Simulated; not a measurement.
**PS3F (element-swapped structure): how the settings move a single-point run**

Aim: see which settings change the result for PS3F (element-swapped structure), by how much, and at what cost.

Method: reference: DFT r2SCAN, plane waves, PAW, scalar-relativistic, no spin polarisation.

## (1) Starting point

The structure is triclinic, space group P1 (No. 1). The conventional cell has a = 6.301 Å, b = 6.321 Å, c = 6.427 Å, α = 60.63°, β = 65.76°, γ = 61.37°. F (site symmetry 1) has 4 S at 2.48 to 2.52 Å as nearest neighbours. Around F (site symmetry 1) lie 4 S at 2.41 to 2.64 Å. P (site symmetry 1) is surrounded by 4 S at 1.89 to 2.18 Å. P (site symmetry 1) is surrounded by 4 S at 1.88 to 2.11 Å. Around S (site symmetry 1) lie 2 P at 2.07 to 2.09 Å. S (site symmetry 1) is surrounded by 2 P at 2.11 to 2.18 Å. S (site symmetry 1) is surrounded by 1 P at 1.91 Å. Around S (site symmetry 1) lie 1 P at 1.88 Å. Only part of the 10 independent sites is listed.

As a file:

```xyz
10
Lattice="5.3811 3.5138 -0.0140 5.3072 -3.3965 0.0144 3.6497 0.0616 -5.1610" Properties=species:S:1:pos:R:3 pbc="T T T"
F     5.3391   -1.7570   -0.0029
F     9.0440    1.8471   -5.1616
P     3.2045    0.0204   -2.1430
P    11.1669    0.1171   -2.9626
S     7.2066    2.0099   -2.5265
S     7.0985   -1.7836   -2.5901
S     4.5796    0.1138   -3.4717
S     9.7579    0.1575   -1.7113
S     3.6583    0.0448   -0.3122
S    10.7004    0.1181   -4.8636
```

## (2) Reference

File input.yaml:

```yaml
crystal:
  lattice:
    - [5.38110848, 3.51380971, -0.01399855]
    - [5.30715674, -3.39649667, 0.01439424]
    - [3.64967282, 0.06156641, -5.16099232]
  atoms:
    - { symbol: F, position: [0.237872, 0.76343, 0.002041] }
    - { symbol: F, position: [0.753238, 0.253522, 0.99878] }
    - { symbol: P, position: [0.154616, 0.161471, 0.415262] }
    - { symbol: P, position: [0.846172, 0.851338, 0.574121] }
    - { symbol: S, position: [0.783592, 0.227758, 0.488048] }
    - { symbol: S, position: [0.223135, 0.765108, 0.503388] }
    - { symbol: S, position: [0.205835, 0.191636, 0.672652] }
    - { symbol: S, position: [0.80594, 0.793417, 0.331605] }
    - { symbol: S, position: [0.322092, 0.321125, 0.060514] }
    - { symbol: S, position: [0.676502, 0.682189, 0.942435] }
kpoints:
  mp_grid: { grid: [4, 4, 4], shift: [0.5, 0.5, 0.0] }
magnetization:
  spin_polarized: false
scf:
  occupations: { method: fermi_dirac, width: 0.1173 }
hamiltonian:
  pseudopotentials: { kind: paw }
  xc: r2scan
basis:
  ecutwfc: 500
output:
  forces: true
  stress: true
  eigenvalues: true
  write_density: true
  write_potential: true
  elf: true
  volumetric_format: npy
```

Command:

```bash
dft run input.yaml --threads 1 --pin off --max-ram 2560MiB --backend cpu --events-out ev --progress --plain --runs-dir out
```

The program printed, shortened:

```text
Warning: RAYON_NUM_THREADS=1 ignored (pool sized by the plan → 1); use --threads N
[...]
Pseudopotentials: kind: paw
Pseudopotential: F, paw, valence charge 7, recommended cutoff 500 eV (meta_gga), F.paw
Pseudopotential: P, paw, valence charge 5, recommended cutoff 500 eV (meta_gga), P.paw
Pseudopotential: S, paw, valence charge 6, recommended cutoff 500 eV (meta_gga), S.paw
Functional definition: r2SCAN
[...]
Crystal: 10 atoms, lattice volume = 190.573 Å³
Basis set: ecut = 500 eV, 4851 PW (Γ), exchange–correlation on 192×192×192 points (64 copies of the dense FFT grid, shifted against one another)
Bands: 40, of which v1, the nominal top of the filled ones, is band 30 counted from 1 (29 counted from 0)
Symmetry: 1 space group operations
Space group: P1 (ITA 1), of the structure as read, at distance tolerance 5.8e-5 Å
k-points: 32 of 64 (time reversal used)
[...]
SCF iter   1: F=—  HF=-8566.467990 eV  |F-HF|=—  |Δ(HF+E_count)|=         —  Δρ=1.54e-2  dr2=6.81e-1  dr2_τ=2.38e-1  ethr=1.77e-3  ⟨swp⟩=8.8  Hψ=6895  notcnv=0  defer=53
[...]
SCF iter  13: F=-8566.445788 eV  HF=-8566.445788 eV  |F-HF|=4.68e-8  |Δ(HF+E_count)|=   1.25e-8  Δρ=6.25e-6  dr2=6.15e-8  dr2_τ=5.79e-9  ethr=1.67e-10  ⟨swp⟩=8.2  Hψ=9586  notcnv=0
[...]
SCF converged after 13 iterations
Free energy (F): -8566.445788 eV
[...]
E sigma→0 (E₀):  -8566.252640 eV
Entropy (-TS):   -0.386296 eV (-38.630 meV/atom)
Fermi energy:    3.959740 eV
[...]
--- Forces (eV/Å), atoms counted from 1 ---
  atom   1  F      0.04382729    -0.13441184     0.11228159
  atom   2  F      0.15687250    -0.21149749     0.01485224
  atom   3  P     -1.39981736     0.66145694    -1.09057221
  atom   4  P      1.21052489     0.65662018    -0.74873689
  atom   5  S      0.14197400    -0.72075258    -0.14327782
  atom   6  S      0.27016027    -0.36462032     0.01736363
  atom   7  S      1.48231371     0.10047639    -0.75108313
  atom   8  S     -2.15893268    -0.02562406     1.21771131
[...]
--- Stress (GPa, compression-positive) ---
        7.925149       0.530886      -1.571144
        0.530886       1.734883       0.435451
       -1.571145       0.435451       7.797879
  P = ⅓ Tr σ = 5.8193 GPa (58.193 kbar)
--- Band table (eV; the first three rows and the last of 32) ---
[...]
```

Wall time 2.7 min (1 thread of Arm Neoverse N1, shared host); peak memory 0.89 GiB.

## (3) A further run, with the input changed

Edit input.yaml of step 2 so:

```diff
@@ -25,4 +25,6 @@
   xc: r2scan
+  dispersion: d3bj
 basis:
   ecutwfc: 500
+  xc_grid: 4
 output:
@@ -35 +37,2 @@
   volumetric_format: npy
+total_charge: -1
```

Command:

```bash
dft run input.yaml --threads 1 --pin off --max-ram 2560MiB --backend cpu --events-out ev --progress --plain --runs-dir out
```

The program printed, shortened:

```text
Warning: the engine holds no damping parameters fitted to this dispersion correction and functional, so the run takes those fitted to r2scan beside the three-body term, which d3bj leaves out (hamiltonian.dispersion, under Limitations)
Warning: RAYON_NUM_THREADS=1 ignored (pool sized by the plan → 1); use --threads N
[...]
[... 5 set-up lines as earlier in the session ...]
[...]
Crystal: 10 atoms, lattice volume = 190.573 Å³
Basis set: ecut = 500 eV, 4851 PW (Γ), exchange–correlation on 192×192×192 points (64 copies of the dense FFT grid, shifted against one another)
Bands: 41, of which v1, the nominal top of the filled ones, is band 31 counted from 1 (30 counted from 0)
[... 1 set-up line as earlier in the session ...]
[...]
SCF iter  12: F=-8563.501131 eV  HF=-8563.501131 eV  |F-HF|=3.58e-8  |Δ(HF+E_count)|=   3.14e-8  Δρ=4.28e-6  dr2=4.93e-8  dr2_τ=2.74e-9  ethr=1.64e-10  ⟨swp⟩=18.2  Hψ=10377  notcnv=0
[...]
SCF converged after 12 iterations
Free energy (F): -8563.501131 eV
[...]
E sigma→0 (E₀):  -8563.319944 eV
Entropy (-TS):   -0.362374 eV (-36.237 meV/atom)
Fermi energy:    4.201470 eV
[...]
--- Forces (eV/Å), atoms counted from 1 ---
  atom   1  F      0.03964626    -0.13215325     0.09466623
  atom   2  F      0.09489471     0.00722128    -0.00721029
  atom   3  P     -0.95170839     0.72598283    -0.83960575
  atom   4  P      0.79656954     0.68586678    -1.00438691
  atom   5  S      0.12592924    -0.75416003    -0.15404752
  atom   6  S      0.28574445    -0.36147237     0.03481684
  atom   7  S      1.35067539    -0.00678280    -0.31663725
  atom   8  S     -2.03629428    -0.10755042     0.83015774
[...]
--- Stress (GPa, compression-positive) ---
        7.903956       0.427121      -0.308618
        0.427120       2.491995       0.429423
       -0.308619       0.429423       6.781921
  P = ⅓ Tr σ = 5.7260 GPa (57.260 kbar)
--- Band table (eV; the first three rows and the last of 32) ---
[...]
```

Wall time 2.4 min (1 thread of Arm Neoverse N1, shared host); peak memory 0.89 GiB.

## (4) A look at that input

This run ends as converged, with warnings (dispersion damping borrowed). Its log warns: «the engine holds no damping parameters fitted to this dispersion correction and functional, so the run takes those fitted to r2scan beside the three-body term ...»

Look at the input: total_charge is -1. The typed charge changes the electron count, so this is no longer the system that was meant.

To undo it: delete total_charge (the default then holds).

A change of charge puts the total energy on another scale; the largest force goes from 2.48 to 2.20 eV/Å. The dispersion term changed too.

## (5) Variant: symmetry.detect false, mp_grid.grid [5, 5, 5], xc lda

Edit input.yaml of step 2 so:

```diff
@@ -16,4 +16,5 @@
     - { symbol: S, position: [0.676502, 0.682189, 0.942435] }
+  symmetry: { detect: false }
 kpoints:
-  mp_grid: { grid: [4, 4, 4], shift: [0.5, 0.5, 0.0] }
+  mp_grid: { grid: [5, 5, 5], shift: [0.5, 0.5, 0.0] }
 magnetization:
@@ -24,3 +25,3 @@
   pseudopotentials: { kind: paw }
-  xc: r2scan
+  xc: lda
 basis:
@@ -31,5 +32 @@
   eigenvalues: true
-  write_density: true
-  write_potential: true
-  elf: true
-  volumetric_format: npy
```

Command:

```bash
dft run input.yaml --threads 1 --pin off --max-ram 2560MiB --backend cpu --events-out ev --progress --plain --runs-dir out
```

The program printed:

```text
Warning: RAYON_NUM_THREADS=1 ignored (pool sized by the plan → 1); use --threads N
Engine: dft, aarch64-unknown-linux-gnu
[... 1 set-up line as earlier in the session ...]
Pseudopotential: F, paw, valence charge 7, recommended cutoff 420 eV (normal), F.paw
Pseudopotential: P, paw, valence charge 5, recommended cutoff 420 eV (normal), P.paw
Pseudopotential: S, paw, valence charge 6, recommended cutoff 420 eV (normal), S.paw
Functional definition: SPW92
  exchange = slater_x
  correlation = pw_c
Crystal: 10 atoms, lattice volume = 190.573 Å³
Basis set: ecut = 500 eV, 4851 PW (Γ)
Bands: 40, of which v1, the nominal top of the filled ones, is band 30 counted from 1 (29 counted from 0)
[... 1 set-up line as earlier in the session ...]
k-points: 63 of 125 (time reversal used)
Non-local potential: F, projectors of the file, l = 0: 2, l = 1: 2, l = 2: 1
Non-local potential: P, projectors of the file, l = 0: 2, l = 1: 2, l = 2: 2
Non-local potential: S, projectors of the file, l = 0: 2, l = 1: 2, l = 2: 2
PAW form: soft (Blöchl's): semilocal exchange-correlation on the pseudo side does not see the compensation charge
PAW frozen core: F, regenerated for the run's functional, and the local potential with it (the file was generated under x = pbe(κ = 0.804, μ = 0.2195149727645171), c = pbe(β = 0.06672455060314922))
PAW frozen core: P, regenerated for the run's functional, and the local potential with it (the file was generated under x = pbe(κ = 0.804, μ = 0.2195149727645171), c = pbe(β = 0.06672455060314922))
PAW frozen core: S, regenerated for the run's functional, and the local potential with it (the file was generated under x = pbe(κ = 0.804, μ = 0.2195149727645171), c = pbe(β = 0.06672455060314922))
PAW one-centre angular grid: F, 110 points (default); XC on 64 Gauss nodes
PAW one-centre angular grid: P, 110 points (default); XC on 64 Gauss nodes
PAW one-centre angular grid: S, 110 points (default); XC on 64 Gauss nodes
Initial density: superposition of atomic densities (neutral atoms: chi_scale 0, normalization atom), corrected by the library's trained network
Initial wavefunctions: pseudopotential atomic-orbital guess
Functional: x = slater, c = lda
SCF iter   1: F=—  HF=-8250.749276 eV  |F-HF|=—  |Δ(HF+E_count)|=         —  Δρ=1.13e-2  dr2=2.37e-1  ethr=1.77e-3  ⟨swp⟩=9.5  Hψ=14937  notcnv=0  defer=78
preconditioner: auto → Kerker (q_TF=auto, 2.250 Å⁻¹)  [metal: Δε(μ)=0.010 eV  Ē_g=10.235 eV  σ=0.117 eV  W_gap=0.02  n_scr=34 (ndim 8)  ℏωp=20.8 eV  f_vac=0.004  D(μ)=8.89/eV (n_scr^D=70)]
SCF iter   2: F=—  HF=-8250.708103 eV  |F-HF|=—  |Δ(HF+E_count)|=   4.12e-2  Δρ=5.53e-3  dr2=6.91e-2  ethr=3.95e-4  ⟨swp⟩=1.2  Hψ=3192  notcnv=0  defer=83
SCF iter   3: F=—  HF=-8250.693587 eV  |F-HF|=—  |Δ(HF+E_count)|=   1.45e-2  Δρ=1.01e-3  dr2=3.19e-3  ethr=1.15e-4  ⟨swp⟩=2.8  Hψ=4627  notcnv=0  defer=83
SCF iter   4: F=—  HF=-8250.693073 eV  |F-HF|=—  |Δ(HF+E_count)|=   5.14e-4  Δρ=3.55e-4  dr2=5.61e-4  ethr=5.32e-6  ⟨swp⟩=2.3  Hψ=3623  notcnv=0  defer=83
SCF iter   5: F=—  HF=-8250.692958 eV  |F-HF|=—  |Δ(HF+E_count)|=   1.15e-4  Δρ=1.54e-4  dr2=6.63e-5  ethr=9.35e-7  ⟨swp⟩=2.6  Hψ=4475  notcnv=0  defer=83
SCF iter   6: F=—  HF=-8250.692856 eV  |F-HF|=—  |Δ(HF+E_count)|=   1.02e-4  Δρ=5.29e-5  dr2=7.11e-6  ethr=1.11e-7  ⟨swp⟩=2.4  Hψ=3968  notcnv=0  defer=90
SCF iter   7: F=—  HF=-8250.692855 eV  |F-HF|=—  |Δ(HF+E_count)|=   9.57e-7  Δρ=1.57e-5  dr2=9.24e-7  ethr=1.18e-8  ⟨swp⟩=2.2  Hψ=4175  notcnv=0  defer=90
SCF iter   8: F=—  HF=-8250.692855 eV  |F-HF|=—  |Δ(HF+E_count)|=   1.45e-7  Δρ=6.29e-6  dr2=1.09e-7  ethr=1.54e-9  ⟨swp⟩=2.4  Hψ=4390  notcnv=0  defer=90
SCF iter   9: F=-8250.692855 eV  HF=-8250.692855 eV  |F-HF|=7.06e-9  |Δ(HF+E_count)|=   1.25e-8  Δρ=2.29e-6  dr2=1.34e-8  ethr=1.67e-10  ⟨swp⟩=11.8  Hψ=11027  notcnv=0
SCF 1 converged in 9 iterations: F = -8250.692855 eV  dr2 = 1.34e-8
SCF converged after 9 iterations
Free energy (F): -8250.692855 eV
Harris-Foulkes:  -8250.692855 eV  (|F-HF|=7.06e-9)
Internal energy: -8250.292095 eV  (E = F + TS)
E sigma→0 (E₀):  -8250.492475 eV
Entropy (-TS):   -0.400760 eV (-40.076 meV/atom)
Fermi energy:    3.983488 eV
--- Per-component energies (eV) ---
  E_band       = -154.510478
  E_kinetic    = 1194.740177
  E_local      = -2393.011171  (includes V_loc(G=0)·N_el)
  E_nonlocal   = 400.885472
  E_hartree    = 834.702821
  E_xc         = -852.232691
  E_vxc        = -845.144457  (∫ρ·V_xc dr)
  E_paw        = -4865.815316  (= ΣΔE_a)
  E_vpaw       = -181.388529  (= ΣTr[D̂ρ^β])
  E_aug_tail   = 0.001919  (compensation charges beyond the density's cutoff)
  E_ewald      = -2570.943697
  E_core_change = 1.380392  (= ΣΔE_core)
  E_smearing   = -0.400760  (= −TS)
  E_closure    = 0.000000  (closes the sum)
  Σ components = -8250.692855   (vs F -8250.692855, Δ=0.00e0)
--- Forces (eV/Å), atoms counted from 1 ---
  atom   1  F      0.03965934    -0.03898399     0.09035457
  atom   2  F      0.13668432    -0.26889913     0.01717550
  atom   3  P     -1.43369383     0.59659714    -1.07252983
  atom   4  P      1.25771741     0.60352947    -0.76285739
  atom   5  S      0.15265893    -0.81531538    -0.09344567
  atom   6  S      0.23381782    -0.22023622     0.01404568
  atom   7  S      1.47775309     0.09202900    -1.02528168
  atom   8  S     -2.13260307     0.01179330     1.47327269
  atom   9  S      0.75921923     0.03132333     1.77285125
  atom  10  S     -0.49121003     0.00816625    -0.41359716
  max |Σ_I F_I| component: 1.20e-5 eV/Å
--- Stress (GPa, compression-positive) ---
        4.362824       0.475041      -2.051863
        0.475041      -1.757993       0.340782
       -2.051863       0.340782       5.184573
  P = ⅓ Tr σ = 2.5965 GPa (25.965 kbar)
--- Band table (eV; the first three rows and the last of 63) ---
  k-point 0: bands = ["-16.7243", "-16.5839", "-12.6330", "-10.9595", "-9.1104", "-8.8671", "-8.6904", "-8.6230", "-4.8569", "-3.9581", "-2.5883", "-1.6619", "-1.3406", "-0.9319", "-0.7078", "0.1652", "0.3944", "0.8085", "0.8890", "1.2822", "1.4684", "1.9409", "2.6471", "2.7760", "2.8983", "3.0246", "3.4357", "3.5543", "3.6950", "3.8295", "3.9712", "4.1488", "6.3732", "7.2209", "7.5295", "8.1438", "8.4346", "8.7117", "9.3856", "10.0814"]
  k-point 1: bands = ["-16.7238", "-16.5836", "-12.6309", "-10.9418", "-9.1047", "-8.8777", "-8.7253", "-8.6761", "-4.7122", "-3.9704", "-2.5861", "-1.5497", "-1.2956", "-0.9069", "-0.7652", "0.2535", "0.3830", "0.7388", "0.8936", "1.3691", "1.4564", "1.8502", "2.2713", "2.5206", "2.7782", "3.0420", "3.4698", "3.5536", "3.8420", "3.9042", "3.9945", "4.2350", "6.2977", "7.3045", "7.5018", "8.1229", "8.4543", "8.6845", "9.7537", "10.1311"]
  k-point 2: bands = ["-16.7192", "-16.5831", "-12.6193", "-10.9619", "-9.1341", "-8.9287", "-8.7683", "-8.6838", "-4.6616", "-3.6230", "-2.4696", "-1.6687", "-1.1579", "-0.6972", "-0.4288", "0.1925", "0.4225", "0.5754", "1.0346", "1.2206", "1.3230", "1.4295", "2.0057", "2.0437", "2.6733", "2.9066", "3.1777", "3.5702", "3.6541", "3.9589", "4.2024", "4.3858", "6.0870", "7.2574", "7.7287", "7.9562", "8.6976", "9.3808", "9.6971", "10.2991"]
  k-point 62: bands = ["-16.7197", "-16.5833", "-12.5230", "-11.0991", "-9.1577", "-8.9280", "-8.8289", "-8.7385", "-4.3167", "-3.3530", "-2.0088", "-1.7803", "-1.3468", "-0.6003", "-0.3768", "-0.2293", "0.1731", "0.6744", "0.9194", "1.0981", "1.3233", "1.4088", "1.7780", "1.9383", "2.6702", "2.8246", "3.3178", "3.4181", "3.5785", "3.8108", "3.9063", "4.0048", "6.9562", "7.4447", "8.3366", "8.5398", "8.8418", "8.9894", "9.6268", "10.2298"]
```

Wall time 99 s (1 thread of Arm Neoverse N1, shared host); peak memory 0.67 GiB.

A change of functional puts the total energy on another scale; the pressure goes from 5.8 to 2.6 GPa and the largest force goes from 2.48 to 2.59 eV/Å. The k-point mesh changed too.

## (6) Changing settings: mixing.algorithm msr1, mixing.beta 0.3, mixing.ndim 8, pseudopotentials.kind nc

Edit input.yaml of step 2 so:

```diff
@@ -22,4 +22,5 @@
   occupations: { method: fermi_dirac, width: 0.1173 }
+  mixing: { algorithm: msr1, beta: 0.3, ndim: 8 }
 hamiltonian:
-  pseudopotentials: { kind: paw }
+  pseudopotentials: { kind: nc }
   xc: r2scan
@@ -31,5 +32 @@
   eigenvalues: true
-  write_density: true
-  write_potential: true
-  elf: true
-  volumetric_format: npy
```

Command:

```bash
dft run input.yaml --threads 1 --pin off --max-ram 2560MiB --backend cpu --events-out ev --progress --plain --runs-dir out
```

The program printed, shortened:

```text
Warning: basis.ecutwfc = 500 eV is below the records' recommended 1250 eV, and the density's cutoff is lower with it unless basis.ecutrho_ratio is high enough to keep the records' density cutoff: compare with a run at a higher cutoff
Warning: RAYON_NUM_THREADS=1 ignored (pool sized by the plan → 1); use --threads N
[...]
Pseudopotentials: kind: nc
Pseudopotential: F, nc, valence charge 7, recommended cutoff 1250 eV (normal), F.nc.paw
Pseudopotential: P, nc, valence charge 5, recommended cutoff 560 eV (normal), P.nc.paw
Pseudopotential: S, nc, valence charge 6, recommended cutoff 770 eV (normal), S.nc.paw
[... 1 set-up line as earlier in the session ...]
[...]
Crystal: 10 atoms, lattice volume = 190.573 Å³
Basis set: ecut = 500 eV, 4851 PW (Γ), exchange–correlation on 192×192×192 points (64 copies of the dense FFT grid, shifted against one another)
Bands: 40, of which v1, the nominal top of the filled ones, is band 30 counted from 1 (29 counted from 0)
[... 1 set-up line as earlier in the session ...]
[...]
SCF iter  16: F=-3562.574897 eV  HF=-3562.574897 eV  |F-HF|=2.95e-9  |Δ(HF+E_count)|=   9.98e-9  Δρ=1.48e-6  dr2=7.80e-9  dr2_τ=6.68e-9  ethr=1.67e-10  ⟨swp⟩=5.0  Hψ=4535  notcnv=0
[...]
SCF converged after 16 iterations
Free energy (F): -3562.574897 eV
[...]
E sigma→0 (E₀):  -3562.383671 eV
Entropy (-TS):   -0.382451 eV (-38.245 meV/atom)
Fermi energy:    4.023494 eV
[...]
--- Forces (eV/Å), atoms counted from 1 ---
  atom   1  F      0.05429767    -0.06450342     0.10058143
  atom   2  F      0.15229433    -0.40378654     0.01100150
  atom   3  P     -1.44771298     0.66059741    -1.13142706
  atom   4  P      1.25882094     0.65926189    -0.74761561
  atom   5  S      0.12655858    -0.77039800    -0.11652267
  atom   6  S      0.26223760    -0.31850516     0.02993693
  atom   7  S      1.52470202     0.16320794    -0.88121075
  atom   8  S     -2.22048043     0.04898263     1.32634162
[...]
--- Stress (GPa, compression-positive) ---
        8.021767       0.447513      -1.838386
        0.447513       1.545533       0.390547
       -1.838386       0.390547       8.061936
  P = ⅓ Tr σ = 5.8764 GPa (58.764 kbar)
--- Band table (eV; the first three rows and the last of 32) ---
[...]
```

Wall time 2.5 min (1 thread of Arm Neoverse N1, shared host); peak memory 0.84 GiB.

Total energies don't compare across a change of potentials; the largest force goes from 2.48 to 2.59 eV/Å. 

## (7) Comparison

```csv
run,ending,energy change,pressure (GPa),gap (eV),force (eV/Å),cycles,time
reference,converged,-,5.8,0.00,2.48,13,2.7 min
"1: dispersion d3bj, xc_grid 4, total_charge -1",converged,not comparable,5.7,0.00,2.20,12,2.4 min
"2: symmetry.detect false, mp_grid.grid [5, 5, 5], xc lda",converged,not comparable,2.6,0.00,2.59,9,99 s
"3: mixing.algorithm msr1, mixing.beta 0.3, mixing.ndim 8, pseudopotentials.kind nc",converged,not comparable,5.9,0.00,2.59,16,2.5 min
```

Times don't compare one to one where runs were asked for different outputs or read a saved state (see the inputs); cycles may leave out searches for a lower state.

Residual by cycle in the longest SCF loop of each run; runs are numbered as in the table. The quantity is the density residual dr2, in eV.

```csv
cycle,reference,run 1,run 2,run 3
1,0.681,2.04,0.237,271
2,0.17,0.811,0.0691,9.95
4,0.0236,0.0104,5.6e-4,7.38
5,0.00363,0.016,6.6e-5,0.425
6,6.3e-4,0.00434,7.1e-6,0.303
8,2.7e-5,4.4e-5,1.1e-7,0.0389
9,6.9e-6,9.4e-6,1.3e-8,0.00457
11,2.6e-7,1.6e-7,-,7.4e-5
12,2.2e-7,4.9e-8,-,7.3e-5
13,6.2e-8,-,-,1.3e-6
15,-,-,-,1.1e-7
16,-,-,-,7.8e-9
```

Run 3 ran under the cutoff that the potentials recommend, as the log warns, so basis error is mixed into its values, and swamps them where the cutoff is far short.

The reference is no final answer either: its mesh is coarse for a cell with so small a gap or none; the cell is far from equilibrium (6 GPa, forces up to 2.5 eV/Å), so its values aren't those of the relaxed material; the structure is made up and not relaxed.
